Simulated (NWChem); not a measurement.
**A workflow on the pair CH2FN···SiH4**

Aim: the energy (singlet CH6FNSi, B97-D/6-311+G**), then the energy (singlet CH2FN, B97-D/6-311+G**), then a single-point energy (singlet SiH4, B97-D/6-311+G**), then the energy (singlet CH2FN, B97-D/6-311+G**), then a single-point energy (singlet SiH4, B97-D/6-311+G**) of CH6FNSi and its partners. 

Program for the calculation: NWChem 7.3.0.

## 1. The molecule

CH6FNSi: 10 atoms, total charge 0, spin state singlet. The two molecules were placed rigidly side by side, at 1.3 times their contact distance; the pair isn't optimised.

Bond lengths: N1–C2 1.242 Å, C2–F3 1.328 Å, N1–H4 1.016 Å, C2–H5 1.092 Å, Si6–H7 1.485 Å, Si6–H8 1.485 Å, Si6–H9 1.485 Å, Si6–H10 1.485 Å. Angles: N1–C2–F3 120.0°, N1–C2–H5 129.8°, F3–C2–H5 110.2°, C2–N1–H4 110.6°, H7–Si6–H8 109.5°, H7–Si6–H9 109.5°, H7–Si6–H10 109.5°, H8–Si6–H9 109.5°, H8–Si6–H10 109.5°, H9–Si6–H10 109.5°.

## 2. The energy at B97-D/6-311+G(d,p) (run 1)

ch6fnsi.nw

```
start ch6fnsi
title "CH6FNSi B97-D"
memory total 2200 mb
geometry noautosym nocenter noautoz
  N       -0.729880      -0.439680      -0.431520
  C        0.286520      -0.019780       0.145580
  F        1.232420      -0.870080       0.529080
  H       -1.353880       0.328820      -0.659020
  H        0.564820       1.000720       0.415880
  Si       0.467290      -4.246810      -3.383720
  H        0.210340      -3.501230      -2.125890
  H        1.497470      -3.533400      -4.179840
  H       -0.788860      -4.339700      -4.169430
  H        0.950540      -5.612620      -3.059440
end
basis spherical bse
  N library 6-311+G**
  C library 6-311+G**
  F library 6-311+G**
  H library 6-311+G**
  Si library 6-311+G**
end
dft
  xc becke97-d
  grid fine
  convergence energy 1e-08
  iterations 100
  mulliken
  noprint "final vectors analysis"
end
task dft energy
```

Started as:

```
$ nwchem ch6fnsi.nw > ch6fnsi.out
```

Output, cut to the lines that bear on the results:

```text
[...]
          Wavefunction type:  closed shell.
          No. of atoms     :    10
          No. of electrons :    42
[...]
          Charge           :     0
          Spin multiplicity:     1
[...]
          AO basis - number of functions:   132
[...]
              XC Information
              --------------
                   Becke 97-D Method XC Functional
                  Becke 1997-D Exchange Functional  1.000
                Becke 1997-D Correlation Potential  1.000
[...]
 d= 0,ls=0.0,diis     1   -485.6050921635 -6.19D+02  1.26D-02  1.52D+00     2.6
[...]
 d= 0,ls=0.0,diis    11   -485.7202991206 -9.55D-09  3.87D-07  7.71D-09    21.6
         Total DFT energy =     -485.720299120554
      One electron energy =     -934.645309329762
           Coulomb energy =      361.469236070053
    Exchange-Corr. energy =      -45.825306506533
 Nuclear repulsion energy =      133.284690019595
    Dispersion correction =       -0.003609373907
[...]
      Total Density - Mulliken Population Analysis
     ---------------------------------------------
    Atom       Charge   Shell Charges
 -----------   ------   -------------------------------------------------------
    1 N    7     7.28   1.09  0.90  0.78  0.90  1.73  0.78  1.02  0.02  0.02  0.03
    2 C    6     6.03   1.10  0.88  0.62  0.79  1.41  0.38  0.56  0.06  0.07  0.16
    3 F    9     9.04   1.08  0.92  1.18  1.10  2.36  0.85  1.59 -0.08  0.03  0.01
    4 H    1     0.78   0.28  0.43  0.02  0.05
    5 H    1     0.86   0.28  0.49  0.08  0.02
    6 Si  14    13.60   0.79  1.18  0.95  1.04  0.83  0.50  1.99  3.89  0.67  1.40  0.20  0.02  0.04  0.10
    7 H    1     1.08   0.25  0.58  0.23  0.01
    8 H    1     1.11   0.25  0.59  0.26  0.01
    9 H    1     1.11   0.25  0.59  0.25  0.01
   10 H    1     1.11   0.25  0.59  0.25  0.01
[...]
```

Run time: 22 s. Hardware: 1 thread of Intel Xeon 6975P-C (Granite Rapids), shared host; peak memory 0.12 GiB.

## 3. CH2FN: the energy at B97-D/6-311+G(d,p) (run 2)

ch2fn.nw

```
echo
start ch2fn
memory stack 880 mb heap 220 mb global 1100 mb
geometry units atomic noautosym nocenter noautoz
N  -1.37927330 -0.83087478 -0.81545462
C   0.54144433 -0.03737878  0.27510633
F   2.32893627 -1.64421291  0.99981630
H  -2.55846241  0.62137974 -1.24536731
H   1.06735511  1.89108673  0.78589930
end
basis spherical bse
* library 6-311+G**
end
dft
xc becke97-d
mult 1
grid fine
convergence energy 1e-08
iterations 100
mulliken
print low
end
task dft energy
```

Started as:

```
$ nwchem ch2fn.nw > ch2fn.out
```

Output, cut to the lines that bear on the results:

```text
[...]
 d= 0,ls=0.0,diis     1   -193.7338449650 -2.62D+02  2.09D-02  9.59D-01     0.7
[...]
 d= 0,ls=0.0,diis    11   -193.8334975434 -6.16D-09  2.01D-07  5.39D-10     6.4
         Total DFT energy =     -193.833497543442
      One electron energy =     -401.668507903602
           Coulomb energy =      162.707896754605
    Exchange-Corr. energy =      -23.429314621138
 Nuclear repulsion energy =       68.557568996837
    Dispersion correction =       -0.001140770145
[...]
      Total Density - Mulliken Population Analysis
     ---------------------------------------------
    Atom       Charge   Shell Charges
 -----------   ------   -------------------------------------------------------
    1 N    7     7.29   1.09  0.90  0.78  0.91  1.73  0.78  1.02  0.03  0.03  0.03
    2 C    6     6.02   1.10  0.88  0.62  0.79  1.41  0.37  0.56  0.05  0.07  0.16
    3 F    9     9.05   1.08  0.92  1.18  1.10  2.36  0.85  1.59 -0.07  0.03  0.01
    4 H    1     0.78   0.28  0.43  0.03  0.05
    5 H    1     0.86   0.28  0.49  0.08  0.02
[...]
```

Run time: 7.2 s. Hardware: 1 thread of Intel Xeon 6975P-C (Granite Rapids), shared host; peak memory 0.11 GiB.

## 4. SiH4: a single-point energy at B97-D/6-311+G(d,p) (run 3)

run.nw

```
start run
memory total 2200 mb
geometry units bohr noautosym nocenter noautoz
Si  0.88305012 -8.02530780 -6.39430408
H   0.39748499 -6.61636580 -4.01734987
H   2.82980818 -6.67715829 -7.89875284
H  -1.49072935 -8.20084446 -7.87908080
H   1.79626027 -10.60631464 -5.78150369
end
basis "ao basis" spherical bse
* library 6-311+G**
end
dft
xc becke97-d
grid fine
convergence energy 1e-08
iterations 100
mulliken
print low
end
task dft energy
```

Started as:

```
$ nwchem run.nw > run.out
```

Output, cut to the lines that bear on the results:

```text
[...]
 d= 0,ls=0.0,diis     1   -291.8708686785 -3.13D+02  4.19D-03  5.58D-01     0.5
[...]
 d= 0,ls=0.0,diis     6   -291.8862921820 -2.99D-09  8.14D-07  2.24D-09     2.2
         Total DFT energy =     -291.886292181977
      One electron energy =     -445.903452927071
           Coulomb energy =      155.144144364601
    Exchange-Corr. energy =      -22.395634805010
 Nuclear repulsion energy =       21.270614714662
    Dispersion correction =       -0.001963529159
[...]
      Total Density - Mulliken Population Analysis
     ---------------------------------------------
    Atom       Charge   Shell Charges
 -----------   ------   -------------------------------------------------------
    1 Si  14    13.59   0.79  1.18  0.95  1.04  0.83  0.49  1.99  3.89  0.67  1.39  0.20  0.02  0.04  0.11
    2 H    1     1.10   0.25  0.59  0.25  0.01
    3 H    1     1.10   0.25  0.59  0.25  0.01
    4 H    1     1.10   0.25  0.59  0.25  0.01
    5 H    1     1.10   0.25  0.59  0.25  0.01
[...]
```

Run time: 2.8 s. Hardware: 1 thread of Intel Xeon 6975P-C (Granite Rapids), shared host; peak memory 0.11 GiB.

## 5. CH2FN among ghost functions: a single-point energy at B97-D/6-311+G(d,p) (with ghost functions) (run 4)

mymol.nw

```
start mymol
memory stack 880 mb heap 220 mb global 1100 mb
charge 0

geometry units angstroms noautosym nocenter noautoz
N     -0.729880    -0.439680    -0.431520
C      0.286520    -0.019780     0.145580
F      1.232420    -0.870080     0.529080
H     -1.353880     0.328820    -0.659020
H      0.564820     1.000720     0.415880
bqSi     0.467290    -4.246810    -3.383720
bqH      0.210340    -3.501230    -2.125890
bqH      1.497470    -3.533400    -4.179840
bqH     -0.788860    -4.339700    -4.169430
bqH      0.950540    -5.612620    -3.059440
end

basis spherical bse
N library 6-311+G**
C library 6-311+G**
F library 6-311+G**
H library 6-311+G**
bqSi library Si 6-311+G**
bqH library H 6-311+G**
end

dft
xc becke97-d
grid fine
convergence energy 1e-08
iterations 100
mulliken
print low
end

task dft energy
```

Started as:

```
$ nwchem mymol.nw > mymol.out
```

Output, cut to the lines that bear on the results:

```text
[...]
 d= 0,ls=0.0,diis     1   -193.7338827832 -2.62D+02  1.25D-02  9.59D-01     2.2
[...]
 d= 0,ls=0.0,diis    11   -193.8335425065 -6.17D-09  1.20D-07  5.26D-10    19.8
         Total DFT energy =     -193.833542506507
      One electron energy =     -401.668599149795
           Coulomb energy =      162.707912327535
    Exchange-Corr. energy =      -23.429288870813
 Nuclear repulsion energy =       68.557573956557
    Dispersion correction =       -0.001140769991
[...]
      Total Density - Mulliken Population Analysis
     ---------------------------------------------
    Atom       Charge   Shell Charges
 -----------   ------   -------------------------------------------------------
    1 N    7     7.29   1.09  0.90  0.78  0.90  1.73  0.78  1.02  0.02  0.03  0.03
    2 C    6     6.03   1.10  0.88  0.62  0.79  1.41  0.38  0.56  0.06  0.07  0.16
    3 F    9     9.04   1.08  0.92  1.18  1.10  2.36  0.85  1.59 -0.08  0.03  0.01
    4 H    1     0.78   0.28  0.43  0.02  0.05
    5 H    1     0.86   0.28  0.49  0.08  0.02
    6 X    0    -0.00   0.00 -0.00  0.00 -0.00  0.00 -0.00  0.00 -0.00  0.00 -0.00  0.00 -0.00 -0.00 -0.00
    7 X    0     0.00  -0.00 -0.00  0.00 -0.00
    8 X    0     0.00  -0.00  0.00  0.00  0.00
    9 X    0     0.00  -0.00  0.00  0.00 -0.00
   10 X    0     0.00   0.00 -0.00  0.00 -0.00
[...]
```

It took 20 s on 1 thread of Intel Xeon 6975P-C (Granite Rapids), shared host; peak memory 0.12 GiB.

## 6. SiH4 among ghost functions: a single-point energy at B97-D/6-311+G(d,p) (with ghost functions) (run 5)

mol.nw

```
start mol
title "H4Si"
memory total 2200 mb

geometry units angstrom noautosym nocenter noautoz
  Si    0.467290   -4.246810   -3.383720
  H     0.210340   -3.501230   -2.125890
  H     1.497470   -3.533400   -4.179840
  H    -0.788860   -4.339700   -4.169430
  H     0.950540   -5.612620   -3.059440
  bqN     -0.729880    -0.439680    -0.431520
  bqC      0.286520    -0.019780     0.145580
  bqF      1.232420    -0.870080     0.529080
  bqH     -1.353880     0.328820    -0.659020
  bqH      0.564820     1.000720     0.415880
end

basis "ao basis" spherical bse
  Si library 6-311+G**
  H library 6-311+G**
  bqN library N 6-311+G**
  bqC library C 6-311+G**
  bqF library F 6-311+G**
  bqH library H 6-311+G**
end

dft
  xc becke97-d
  grid fine
  convergence energy 1e-08
  iterations 100
  mulliken
  print low
end

task dft energy
```

Started as:

```
$ nwchem mol.nw > mol.out
```

Output, cut to the lines that bear on the results:

```text
[...]
 d= 0,ls=0.0,diis     1   -291.8708784544 -3.13D+02  1.72D-03  5.59D-01     2.0
[...]
 d= 0,ls=0.0,diis     6   -291.8863079927 -2.99D-09  3.35D-07  2.26D-09    10.4
         Total DFT energy =     -291.886307992714
      One electron energy =     -445.903663047071
           Coulomb energy =      155.144325046718
    Exchange-Corr. energy =      -22.395622706371
 Nuclear repulsion energy =       21.270616243949
    Dispersion correction =       -0.001963529938
[...]
      Total Density - Mulliken Population Analysis
     ---------------------------------------------
    Atom       Charge   Shell Charges
 -----------   ------   -------------------------------------------------------
    1 Si  14    13.59   0.79  1.18  0.95  1.04  0.83  0.50  1.99  3.89  0.67  1.39  0.20  0.02  0.04  0.11
    2 H    1     1.10   0.25  0.59  0.25  0.01
    3 H    1     1.10   0.25  0.59  0.25  0.01
    4 H    1     1.10   0.25  0.59  0.25  0.01
    5 H    1     1.10   0.25  0.59  0.25  0.01
    6 X    0    -0.00  -0.00  0.00 -0.00 -0.00  0.00 -0.00  0.00  0.00 -0.00 -0.00
    7 X    0     0.00  -0.00  0.00  0.00 -0.00 -0.00  0.00  0.00  0.00  0.00 -0.00
    8 X    0    -0.00  -0.00  0.00  0.00 -0.00 -0.00 -0.00  0.00 -0.00 -0.00  0.00
    9 X    0    -0.00  -0.00  0.00 -0.00 -0.00
   10 X    0     0.00  -0.00  0.00  0.00 -0.00
[...]
```

Wall time 11 s (1 thread of Intel Xeon 6975P-C (Granite Rapids), shared host); peak memory 0.12 GiB.

## 7. Summary of results

| quantity | value |
| --- | --- |
| run 1, B97-D/6-311+G**: total energy | -485.72030 Eh |
| run 1, B97-D/6-311+G**: dipole moment | 2.98 D |
| run 1, B97-D/6-311+G**: dispersion energy | -9.48 kJ/mol |
| CH2FN: total energy | -193.83350 Eh |
| CH2FN: dispersion energy | -3.00 kJ/mol |
| SiH4: total energy | -291.88629 Eh |
| SiH4: dispersion energy | -5.16 kJ/mol |
| CH2FN among ghost functions: total energy | -193.83354 Eh |
| CH2FN among ghost functions: dispersion energy | -3.00 kJ/mol |
| SiH4 among ghost functions: total energy | -291.88631 Eh |
| SiH4 among ghost functions: dispersion energy | -5.16 kJ/mol |
| interaction energy of the rigid parts CH2FN and SiH4 (parts in their own basis; closest atoms 3.62 Å apart) | -0.014 eV |
| interaction energy of the rigid parts CH2FN and SiH4 (parts in the whole basis, counterpoise; closest atoms 3.62 Å apart) | -0.012 eV |

The interaction energy of the rigid parts CH2FN and SiH4 (parts in their own basis; closest atoms 3.62 Å apart) is −0.01 eV (−1.3 kJ/mol). Without counterpoise this holds the superposition error of the basis. The interaction energy of the rigid parts CH2FN and SiH4 (parts in the whole basis, counterpoise; closest atoms 3.62 Å apart) is −0.01 eV (−1.2 kJ/mol). The basis-set superposition error is 0.2 kJ/mol. Mulliken charges (run 1, B97-D/6-311+G**) run from -0.28 on N1 to +0.40 on Si6; in a basis this large or diffuse they mean little.
